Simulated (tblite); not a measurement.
ScCuSe2: GFN2-xTB, run from Python

These are simulated results from tblite 0.8.0, not measurements. The cell was built from a prototype and was relaxed with r2SCAN in plane waves (unnamed code). It may be hypothetical. All runs are without spin polarisation.

The symmetry is I4_1/amd (No. 141, tetragonal); conventional cell a = 5.361 Å, c = 10.978 Å, 19.72 Å³ an atom. Around Cu lie 6 Se at 2.68–2.78 Å; around Se lie 3 Cu at 2.68–2.78 Å and 3 Sc at 2.68–2.71 Å; around Sc lie 6 Se at 2.68–2.71 Å.

tblite solves periodic systems at the zone centre alone, so the script builds a cluster of 2×2×1 conventional cells (64 atoms), which folds in a coarse mesh of k points.

Input script:

```python
import json
from ase import Atoms
from ase.build import make_supercell
from ase.units import Bohr, GPa, Hartree
from tblite.interface import Calculator

atoms = Atoms(['Cu', 'Se', 'Cu', 'Se', 'Sc', 'Se', 'Sc', 'Se'],
              cell=[[-2.68025441, 2.68025441, 5.48896841], [2.68025441, -2.68025441, 5.48896841], [2.68025441, 2.68025441, -5.48896841]],
              scaled_positions=[[0.75, 0.25, 0.5], [0.496727676, -0.003272324, 0.5], [0.0, 0.0, 0.0], [0.746727676, 0.746727676, 0.0], [0.25, 0.75, 0.5], [0.003272324, 0.503272324, 0.5], [0.5, 0.5, 0.0], [0.253272324, 0.253272324, 0.0]],
              pbc=True)
cluster = make_supercell(atoms, [[0, 2, 2], [2, 0, 2], [1, 1, 0]])
calc = Calculator('GFN2-xTB', cluster.numbers, cluster.positions / Bohr, lattice=cluster.cell[:] / Bohr, periodic=cluster.pbc)
calc.set('temperature', 0.02 / Hartree)
calc.set('max-iter', 150)
res = calc.singlepoint()
levels = res.get('orbital-energies') * Hartree
nv = round(res.get('orbital-occupations').sum() / 2)
cells = len(cluster) // len(atoms)
out = {'energy_per_cell': res.get('energy') * Hartree / cells, 'homo': levels[nv - 1], 'lumo': levels[nv],
       'stress': (-res.get('virial') * Hartree / cluster.get_volume() / GPa).tolist(), 'charges': res.get('charges')[:len(atoms)].tolist(), 'electrons': 2 * nv / cells}
json.dump(out, open('results.json', 'w'))
for key, value in out.items():
    print(key, value)
```

Command: `python run.py`. It took 18 s on 1 thread of Arm Neoverse V2, with other jobs on the host, peak memory 0.15 GiB.

Output:

```
------------------------------------------------------------
  cycle        total energy    energy error   density error
------------------------------------------------------------
      1     -180.9114090216  -1.8141120E+02   3.6428070E-01
      2     -173.1521064619   7.7593026E+00   3.7943386E-01
      3     -182.6545357448  -9.5024293E+00   2.3691279E-01
      4     -183.5844899910  -9.2995425E-01   1.9618216E-01
      5     -182.5233977479   1.0610922E+00   2.3226826E-01
      6     -181.4540125742   1.0693852E+00   2.6068328E-01
      7     -182.9901127199  -1.5361001E+00   1.8491970E-01
      8     -183.2631808860  -2.7306817E-01   1.5691439E-01
      9     -183.7009798353  -4.3779895E-01   1.0188103E-01
     10     -183.8223395537  -1.2135972E-01   7.6760817E-02
     11     -183.9506143550  -1.2827480E-01   4.6813401E-02
     12     -118.5262014997   6.5424413E+01   1.0278277E+00
     13     -104.3498145587   1.4176387E+01   1.0720275E+00
     14     -122.3043656405  -1.7954551E+01   1.0122542E+00
     15     -128.4387446947  -6.1343791E+00   9.7861560E-01
     16     -131.6262758893  -3.1875312E+00   9.6104472E-01
     17     -131.8089437478  -1.8266786E-01   9.5873665E-01
     18     -133.4430153414  -1.6340716E+00   9.4869643E-01
     19     -133.8250645643  -3.8204922E-01   9.4638546E-01
     20     -133.9031334975  -7.8068933E-02   9.4608106E-01
     21     -133.9200541118  -1.6920614E-02   9.4603147E-01
     22     -134.1044512290  -1.8439712E-01   9.4466955E-01
     23     -132.1889757060   1.9154755E+00   9.5833680E-01
     24     -132.1936302400  -4.6545340E-03   9.5951386E-01
     25     -132.2758225282  -8.2192288E-02   9.5880753E-01
     26     -131.6410726989   6.3474983E-01   9.6087576E-01
     27     -130.9004958198   7.4057688E-01   9.6861421E-01
     28     -130.9091897903  -8.6939705E-03   9.7009106E-01
     29     -131.1459923039  -2.3680251E-01   9.6908464E-01
     30     -131.0687622856   7.7230018E-02   9.6976109E-01
     31     -131.1092381661  -4.0475880E-02   9.6946977E-01
     32     -131.1103050807  -1.0669146E-03   9.6939602E-01
     33     -131.0369308720   7.3374209E-02   9.6977370E-01
     34     -130.7808379957   2.5609288E-01   9.7166522E-01
     35     -130.8410711272  -6.0233132E-02   9.7117948E-01
     36     -130.5939778774   2.4709325E-01   9.7310029E-01
     37     -130.5038122458   9.0165632E-02   9.7387797E-01
     38     -130.0194109227   4.8440132E-01   9.7674228E-01
     39     -127.8238138246   2.1955971E+00   9.9105665E-01
     40     -127.6408550760   1.8295875E-01   9.9362965E-01
     41     -128.3012657843  -6.6041071E-01   9.8995334E-01
     42     -127.9940566767   3.0720911E-01   9.9287345E-01
     43     -128.1115804280  -1.1752375E-01   9.9261119E-01
     44     -128.2360879482  -1.2450752E-01   9.9158297E-01
     45     -127.6284738627   6.0761409E-01   9.9576575E-01
     46     -126.2954284244   1.3330454E+00   1.0061044E+00
     47     -125.5597404427   7.3568798E-01   1.0114067E+00
     48     -125.7991112728  -2.3937083E-01   1.0099560E+00
     49     -125.7702626883   2.8848585E-02   1.0101770E+00
     50     -125.1211870829   6.4907561E-01   1.0136949E+00
[... 5 lines left out ...]
     56     -125.2083213087  -1.5700465E-01   1.0131677E+00
     57     -125.1153939045   9.2927404E-02   1.0130571E+00
     58     -128.3325801278  -3.2171862E+00   9.9004924E-01
     59     -128.8806404538  -5.4806033E-01   9.8791714E-01
     60     -125.5515511048   3.3290893E+00   1.0108066E+00
     61     -125.0058780652   5.4567304E-01   1.0142006E+00
     62     -124.8532276001   1.5265047E-01   1.0159752E+00
     63     -123.4238283495   1.4293993E+00   1.0227612E+00
     64     -145.3806659511  -2.1956838E+01   8.3845293E-01
     65     -164.4401883627  -1.9059522E+01   5.9899872E-01
     66     -142.4694192052   2.1970769E+01   8.5088799E-01
     67     -131.8392377733   1.0630181E+01   9.4041631E-01
     68     -179.8666784389  -4.8027441E+01   2.7417950E-01
     69     -182.9679900884  -3.1013116E+00   1.4513319E-01
     70     -183.2385511902  -2.7056110E-01   1.2388122E-01
     71     -183.5276957093  -2.8914452E-01   1.0197395E-01
     72     -183.2005658211   3.2712989E-01   1.3013560E-01
     73     -183.3228850509  -1.2231923E-01   1.1661856E-01
     74     -183.5489091451  -2.2602409E-01   9.9317380E-02
     75     -183.8967694670  -3.4786032E-01   6.2208750E-02
     76     -183.1391552232   7.5761424E-01   1.2962132E-01
     77     -183.1443122817  -5.1570585E-03   1.2914786E-01
     78     -183.0294539493   1.1485833E-01   1.4008936E-01
     79     -183.1085393357  -7.9085386E-02   1.3350881E-01
     80     -183.3557694066  -2.4723007E-01   1.1705747E-01
     81     -183.4155272896  -5.9757883E-02   1.1266774E-01
     82     -183.3291635100   8.6363780E-02   1.1832961E-01
     83     -183.0841155203   2.4504799E-01   1.3627713E-01
     84     -183.2121939388  -1.2807842E-01   1.2589004E-01
     85     -183.1022895462   1.0990439E-01   1.3492784E-01
     86     -181.8594553534   1.2428342E+00   1.9736053E-01
     87     -182.0971086768  -2.3765332E-01   1.8719411E-01
     88     -182.1744994959  -7.7390819E-02   1.8174705E-01
     89     -181.7686149283   4.0588457E-01   1.9920135E-01
     90     -181.9979810138  -2.2936609E-01   1.8962939E-01
     91     -182.1231209935  -1.2513998E-01   1.8433009E-01
     92     -181.9083403441   2.1478065E-01   1.9381458E-01
     93     -182.0464924378  -1.3815209E-01   1.9010719E-01
     94     -181.9004033453   1.4608909E-01   1.9629932E-01
     95     -181.3878929104   5.1251043E-01   2.1606470E-01
     96     -180.4706494446   9.1724347E-01   2.4975051E-01
     97     -180.6013686386  -1.3071919E-01   2.4545790E-01
     98     -180.6128909332  -1.1522295E-02   2.4502821E-01
     99     -179.1304618574   1.4824291E+00   2.9190525E-01
    100     -178.9271618037   2.0330005E-01   2.9719698E-01
    101     -179.2431731284  -3.1601132E-01   2.8827179E-01
    102     -179.4258094788  -1.8263635E-01   2.8353392E-01
    103     -179.3985652185   2.7244260E-02   2.8710158E-01
    104     -181.5783869081  -2.1798217E+00   2.1049002E-01
    105     -182.6670356220  -1.0886487E+00   1.5982736E-01
    106     -182.6561262934   1.0909329E-02   1.6030064E-01
    107     -182.2814471801   3.7467911E-01   1.7874440E-01
    108     -182.3296316886  -4.8184508E-02   1.7704327E-01
    109     -182.2911449931   3.8486695E-02   1.7887896E-01
    110     -182.2850348187   6.1101744E-03   1.7918966E-01
    111     -182.2861485116  -1.1136929E-03   1.7970891E-01
    112     -182.3367190727  -5.0570561E-02   1.7709004E-01
    113     -182.6691649239  -3.3244585E-01   1.5929560E-01
    114     -182.7021013090  -3.2936385E-02   1.5765860E-01
    115     -182.6974827511   4.6185579E-03   1.5778491E-01
    116     -182.7732157598  -7.5733009E-02   1.5234592E-01
    117     -182.7055219283   6.7693832E-02   1.5606349E-01
    118     -182.7073273093  -1.8053810E-03   1.5548568E-01
    119     -182.7942065430  -8.6879234E-02   1.5070587E-01
    120     -182.7693671768   2.4839366E-02   1.5214551E-01
    121     -182.6445168972   1.2485028E-01   1.5924689E-01
    122     -182.6418533996   2.6634976E-03   1.5938816E-01
    123     -182.6262355607   1.5617839E-02   1.6020221E-01
    124     -182.6409711929  -1.4735632E-02   1.5945586E-01
    125     -182.6119848610   2.8986332E-02   1.6104099E-01
    126     -182.5240456946   8.7939166E-02   1.6478937E-01
    127     -182.5238939490   1.5174562E-04   1.6480091E-01
    128     -182.6027493398  -7.8855391E-02   1.6073019E-01
    129     -182.6121525628  -9.4032230E-03   1.6006838E-01
    130     -182.7017153143  -8.9562752E-02   1.5447897E-01
    131     -182.7921609513  -9.0445637E-02   1.4841516E-01
    132     -182.8625094999  -7.0348549E-02   1.4409922E-01
    133     -182.8944337953  -3.1924295E-02   1.4241973E-01
    134     -182.9681451107  -7.3711315E-02   1.3736323E-01
    135     -183.0075527330  -3.9407622E-02   1.3326151E-01
    136     -183.0580038122  -5.0451079E-02   1.2932484E-01
    137     -183.0563397503   1.6640620E-03   1.2940005E-01
    138     -183.0518269237   4.5128266E-03   1.2968427E-01
    139     -183.0381612240   1.3665700E-02   1.3005605E-01
    140     -183.0495720338  -1.1410810E-02   1.2852309E-01
    141     -183.0662133492  -1.6641315E-02   1.2745439E-01
    142     -183.0480586347   1.8154714E-02   1.2881094E-01
    143     -182.7002121277   3.4784651E-01   1.4860027E-01
    144     -182.6451444244   5.5067703E-02   1.5098630E-01
    145     -182.5250268263   1.2011760E-01   1.5775213E-01
    146     -182.5120503067   1.2976520E-02   1.5844564E-01
    147     -182.1608730246   3.5117728E-01   1.7558909E-01
    148     -181.9813236081   1.7954942E-01   1.8352168E-01
    149     -181.9692758533   1.2047755E-02   1.8400874E-01
    150     -181.8532255884   1.1605026E-01   1.8897181E-01
------------------------------------------------------------

 total:                                  17.771 sec
tblite.exceptions.TBLiteRuntimeError: SCF not converged in 150 cycles
```

The self-consistent cycle didn't converge within its limit, so this run gives no property of the crystal.

xTB was fitted mostly to molecules, and a small cluster samples few k points, so gaps, pressures and kinks along a curve can be far from a solid's.

The runs are scalar-relativistic, without spin-orbit coupling.
